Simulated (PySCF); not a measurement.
# C4H7BO: core binding energies at several levels of theory, part 4 of 4

PySCF 2.14.0. Atoms count from 0. Earlier steps stand in the parts before.

### Step 10. X-ray photoelectron lines: SCAN, non-relativistic

The job: settings as JSON, then the geometry in Å.

```
{"job": {"kind": "xps", "x2c": false}, "charge": 0, "multiplicity": 1}
C      0.335628     2.440094     0.273289
C     -0.089855     1.311872     0.102228
B     -0.679495    -0.104068    -0.114873
C     -2.229734    -0.315405    -0.228474
O      0.131687    -1.180753    -0.204203
C      1.532419    -1.147457    -0.106237
H      0.709569     3.437059     0.424040
H     -2.494125    -1.367465    -0.405415
H     -2.648416     0.304033    -1.038669
H     -2.724975     0.026112     0.696343
H      1.911567    -0.124609     0.046916
H      1.968654    -1.560036    -1.028853
H      1.850015    -1.779821     0.737050
```

With the program's defaults for keys left out, this is: delta-SCF UKS SCAN, pcX-2 on the ionised atom, pcseg-1 elsewhere, non-relativistic.

What it wrote:

```text
ground state, core basis on atom 0 (C), 150 functions
  cycle   1  E = -256.43204241  |g| = 6.95e-01
  cycle   2  E = -256.23380488  |g| = 1.16e+00
  cycle   3  E = -256.51751443  |g| = 3.31e-01
  cycle   4  E = -256.54373946  |g| = 8.74e-02
  cycle   5  E = -256.54465709  |g| = 6.31e-02
  cycle   6  E = -256.54566907  |g| = 6.45e-03
  cycle   7  E = -256.54567953  |g| = 2.00e-03
  cycle   8  E = -256.54567934  |g| = 7.25e-04
  cycle   9  E = -256.54567948  |g| = 2.04e-04
  E(ground) = -256.55794539 Eh
hole in C 1s of atom 0
  cycle   1  E = -245.29760672  |g| = 1.50e+00
  cycle   2  E = -242.88184629  |g| = 2.38e+00
  cycle   3  E = -245.57217199  |g| = 7.75e-01
  cycle   4  E = -245.73288759  |g| = 5.85e-01
  cycle   5  E = -245.84374224  |g| = 2.50e-01
  cycle   6  E = -245.87202652  |g| = 5.68e-02
  cycle   7  E = -245.87379703  |g| = 2.70e-02
  cycle   8  E = -245.87423366  |g| = 1.54e-02
  cycle   9  E = -245.87450337  |g| = 7.57e-03
  cycle  10  E = -245.87464876  |g| = 5.69e-03
  cycle  11  E = -245.87471194  |g| = 1.98e-03
  cycle  12  E = -245.87471575  |g| = 1.17e-03
  cycle  13  E = -245.87471719  |g| = 4.30e-04
  E(ion) = -245.88573042 Eh   <S^2> = 0.8546   hole on atom = 1.000   binding energy = 290.406 eV
ground state, core basis on atom 1 (C), 150 functions
  cycle   1  E = -256.54547842  |g| = 5.30e-02
  cycle   2  E = -256.54279335  |g| = 1.07e-01
  cycle   3  E = -256.54566135  |g| = 2.51e-02
  cycle   4  E = -256.54583342  |g| = 5.21e-03
  cycle   5  E = -256.54583958  |g| = 8.70e-04
  cycle   6  E = -256.54583970  |g| = 3.20e-04
  E(ground) = -256.55816272 Eh
hole in C 1s of atom 1
  cycle   1  E = -245.31580713  |g| = 1.50e+00
  cycle   2  E = -244.12888833  |g| = 2.05e+00
  cycle   3  E = -245.62260794  |g| = 7.65e-01
  cycle   4  E = -245.82046112  |g| = 3.62e-01
  cycle   5  E = -245.87818672  |g| = 8.05e-02
  cycle   6  E = -245.88152582  |g| = 2.97e-02
  cycle   7  E = -245.88225837  |g| = 1.47e-02
  cycle   8  E = -245.88257364  |g| = 1.39e-02
  cycle   9  E = -245.88279427  |g| = 9.13e-03
  cycle  10  E = -245.88296901  |g| = 3.98e-03
  cycle  11  E = -245.88299111  |g| = 2.00e-03
  cycle  12  E = -245.88299463  |g| = 8.92e-04
  cycle  13  E = -245.88299522  |g| = 3.83e-04
  E(ion) = -245.89324190 Eh   <S^2> = 0.8651   hole on atom = 1.000   binding energy = 290.207 eV
ground state, core basis on atom 2 (B), 150 functions
  cycle   1  E = -256.53766620  |g| = 4.84e-02
  cycle   2  E = -256.53594923  |g| = 8.78e-02
  cycle   3  E = -256.53778135  |g| = 2.90e-02
  cycle   4  E = -256.53798499  |g| = 1.12e-02
  cycle   5  E = -256.53801096  |g| = 3.97e-03
  cycle   6  E = -256.53801352  |g| = 3.10e-04
  E(ground) = -256.55095890 Eh
hole in B 1s of atom 2
  cycle   1  E = -248.91075060  |g| = 1.18e+00
  cycle   2  E = -247.50578755  |g| = 1.90e+00
  cycle   3  E = -249.08722659  |g| = 6.23e-01
  cycle   4  E = -249.18652723  |g| = 4.79e-01
  cycle   5  E = -249.30697347  |g| = 1.44e-01
  cycle   6  E = -249.31665304  |g| = 4.39e-02
  cycle   7  E = -249.31725359  |g| = 2.96e-02
  cycle   8  E = -249.31762932  |g| = 9.64e-03
  cycle   9  E = -249.31769580  |g| = 4.27e-03
  cycle  10  E = -249.31771371  |g| = 2.45e-03
  cycle  11  E = -249.31772421  |g| = 1.14e-03
  cycle  12  E = -249.31772785  |g| = 3.76e-04
  E(ion) = -249.33080279 Eh   <S^2> = 0.7922   hole on atom = 1.000   binding energy = 196.470 eV
ground state, core basis on atom 3 (C), 150 functions
  cycle   1  E = -256.54089257  |g| = 3.90e-02
  cycle   2  E = -256.54086033  |g| = 1.74e-02
  cycle   3  E = -256.54087198  |g| = 1.62e-02
  cycle   4  E = -256.54093090  |g| = 3.72e-03
  cycle   5  E = -256.54093511  |g| = 5.70e-04
  cycle   6  E = -256.54093470  |g| = 3.20e-04
  E(ground) = -256.55246817 Eh
hole in C 1s of atom 3
  cycle   1  E = -245.33395911  |g| = 1.50e+00
  cycle   2  E = -244.82312271  |g| = 1.69e+00
  cycle   3  E = -245.79363939  |g| = 4.49e-01
  cycle   4  E = -245.74917816  |g| = 5.00e-01
  cycle   5  E = -245.88857008  |g| = 7.94e-02
  cycle   6  E = -245.89065630  |g| = 5.08e-02
  cycle   7  E = -245.89163026  |g| = 1.38e-02
  cycle   8  E = -245.89171272  |g| = 5.41e-03
  cycle   9  E = -245.89173086  |g| = 1.10e-03
  cycle  10  E = -245.89173197  |g| = 5.72e-04
  cycle  11  E = -245.89173185  |g| = 2.07e-04
  E(ion) = -245.90201800 Eh   <S^2> = 0.7667   hole on atom = 1.000   binding energy = 289.814 eV
ground state, core basis on atom 4 (O), 150 functions
  cycle   1  E = -256.56989171  |g| = 6.74e-02
  cycle   2  E = -256.56844579  |g| = 1.01e-01
  cycle   3  E = -256.57021893  |g| = 2.39e-02
  cycle   4  E = -256.57027837  |g| = 1.33e-02
  cycle   5  E = -256.57032152  |g| = 3.81e-03
  cycle   6  E = -256.57032641  |g| = 6.19e-04
  cycle   7  E = -256.57032612  |g| = 8.70e-05
  E(ground) = -256.57927670 Eh
hole in O 1s of atom 4
  cycle   1  E = -235.96325430  |g| = 2.23e+00
  cycle   2  E = -235.14647545  |g| = 2.35e+00
  cycle   3  E = -236.52903729  |g| = 7.05e-01
  cycle   4  E = -236.46729880  |g| = 7.15e-01
  cycle   5  E = -236.77869940  |g| = 1.46e-01
  cycle   6  E = -236.78960713  |g| = 4.57e-02
  cycle   7  E = -236.79086425  |g| = 8.37e-03
  cycle   8  E = -236.79089696  |g| = 2.97e-03
  cycle   9  E = -236.79090198  |g| = 1.30e-03
  cycle  10  E = -236.79090289  |g| = 5.37e-04
  cycle  11  E = -236.79090311  |g| = 2.17e-04
  E(ion) = -236.80090322 Eh   <S^2> = 0.7621   hole on atom = 1.000   binding energy = 538.197 eV
ground state, core basis on atom 5 (C), 150 functions
  cycle   1  E = -256.54234483  |g| = 9.22e-02
  cycle   2  E = -256.53806227  |g| = 1.72e-01
  cycle   3  E = -256.54363346  |g| = 1.04e-02
  cycle   4  E = -256.54365038  |g| = 5.41e-03
  cycle   5  E = -256.54365492  |g| = 3.03e-03
  cycle   6  E = -256.54365771  |g| = 4.09e-04
  E(ground) = -256.55466864 Eh
hole in C 1s of atom 5
  cycle   1  E = -245.25359645  |g| = 1.49e+00
  cycle   2  E = -243.05410120  |g| = 2.39e+00
  cycle   3  E = -245.37723753  |g| = 9.37e-01
  cycle   4  E = -245.70777659  |g| = 4.98e-01
  cycle   5  E = -245.78363520  |g| = 1.99e-01
  cycle   6  E = -245.78711852  |g| = 1.78e-01
  cycle   7  E = -245.80420983  |g| = 2.47e-02
  cycle   8  E = -245.80453294  |g| = 6.24e-03
  cycle   9  E = -245.80456209  |g| = 2.77e-03
  cycle  10  E = -245.80456871  |g| = 1.70e-03
  cycle  11  E = -245.80457214  |g| = 6.67e-04
  cycle  12  E = -245.80457201  |g| = 2.99e-04
  E(ion) = -245.81510775 Eh   <S^2> = 0.7732   hole on atom = 1.000   binding energy = 292.238 eV
```

Run time: 41 s. Hardware: 1 thread of Arm Neoverse V1, shared host; peak memory 0.57 GiB.

Binding energies by hole, beside the orbital energy of the ground state; the difference holds orbital relaxation and, for a density functional, its self-interaction error:

| hole | stands for | environment | ΔSCF (eV) | −ε (eV) | ⟨S²⟩ |
| --- | --- | --- | --- | --- | --- |
| C1s on C0 | C0 | terminal alkyne carbon | 290.41 (doubtful) | 273.7 | 0.855 |
| C1s on C1 | C1 | alkyne carbon | 290.21 (doubtful) | 273.2 | 0.865 |
| B1s on B2 | B2 | boron bonded to 2 C, O | 196.47 | 180.6 | 0.792 |
| C1s on C3 | C3 | methyl carbon bonded to B | 289.81 | 272.6 | 0.767 |
| O1s on O4 | O4 | oxygen bonded to C, B | 538.20 | 516.8 | 0.762 |
| C1s on C5 | C5 | methyl carbon bonded to O | 292.24 | 274.9 | 0.773 |

Doubtful: the ion did not converge, its hole moved, or its ⟨S²⟩ is well above 0.75.

### Step 11. What came out

The summary covers parts 1 to 4.

| quantity | value |
| --- | --- |
| rotational constants (main isotopes) | 3.96, 3.22, 1.81 GHz |
| C1s binding energies, SCAN/pcX-2 (standing for 2 of 4 atoms) | C5 292.34, C3 289.92 eV |
| B1s binding energies, SCAN/pcX-2 | B2 196.52 eV |
| O1s binding energies, SCAN/pcX-2 | O4 538.58 eV |
| C1s binding energies, B3LYP/pcX-2 | C5 292.43, C0 290.71, C1 290.48, C3 290.02 eV |
| B1s binding energies, B3LYP/pcX-2 | B2 196.86 eV |
| O1s binding energies, B3LYP/pcX-2 | O4 538.35 eV |
| C1s binding energies, PBE0/pcX-2 | C5 291.83, C0 290.16, C1 289.96, C3 289.47 eV |
| B1s binding energies, PBE0/pcX-2 | B2 196.22 eV |
| O1s binding energies, PBE0/pcX-2 | O4 537.89 eV |
| C1s binding energies, PBE/pcX-2 | C5 291.39, C0 289.67, C1 289.51, C3 289.10 eV |
| B1s binding energies, PBE/pcX-2 | B2 195.62 eV |
| O1s binding energies, PBE/pcX-2 | O4 537.64 eV |
| C1s binding energies, HF/pcX-2 (standing for 2 of 4 atoms) | C5 292.33, C3 289.79 eV |
| O1s binding energies, HF/pcX-2 | O4 537.76 eV |
| C1s binding energies, SCAN/pcX-1 (standing for 3 of 4 atoms) | C5 292.36, C0 290.57, C3 289.92 eV |
| B1s binding energies, SCAN/pcX-1 | B2 196.54 eV |
| O1s binding energies, SCAN/pcX-1 | O4 538.68 eV |
| C1s binding energies, SCAN/def2-TZVP (standing for 3 of 4 atoms) | C5 292.71, C0 290.95, C3 290.32 eV |
| B1s binding energies, SCAN/def2-TZVP | B2 196.82 eV |
| O1s binding energies, SCAN/def2-TZVP | O4 539.21 eV |
| C1s binding energies, SCAN/pcX-2, non-relativistic (standing for 2 of 4 atoms) | C5 292.24, C3 289.81 eV |
| B1s binding energies, SCAN/pcX-2, non-relativistic | B2 196.47 eV |
| O1s binding energies, SCAN/pcX-2, non-relativistic | O4 538.20 eV |

In words: The start of the PBE0/def2-SVP relaxation was shaken at random by about 0.01 Å, so part of the energy gained, and of the first lengths quoted, undoes that. Over 4 steps the energy fell by 0.092 eV; of the close pairs, B2–C3 changed most, 1.536 to 1.569 Å. At SCAN/pcX-2: C5 (methyl carbon bonded to O) binds its C1s electron 2.42 eV more tightly than C3 (methyl carbon bonded to B). Only 2 of the 4 C atoms are covered by sound results. At B3LYP/pcX-2: The C1s levels kept as sound span 2.41 eV, from C3 (methyl carbon bonded to B) up to C5 (methyl carbon bonded to O). At PBE0/pcX-2: The C1s levels kept as sound span 2.36 eV, from C3 (methyl carbon bonded to B) up to C5 (methyl carbon bonded to O). At HF/pcX-2: The C1s levels kept as sound span 2.54 eV, from C3 (methyl carbon bonded to B) up to C5 (methyl carbon bonded to O). At SCAN/def2-TZVP: C5 (methyl carbon bonded to O) binds its C1s electron 2.40 eV more tightly than C3 (methyl carbon bonded to B). Only 3 of the 4 C atoms are covered by sound results. At SCAN/pcX-2, non-relativistic: The C1s levels kept as sound span 2.42 eV, from C3 (methyl carbon bonded to B) up to C5 (methyl carbon bonded to O).
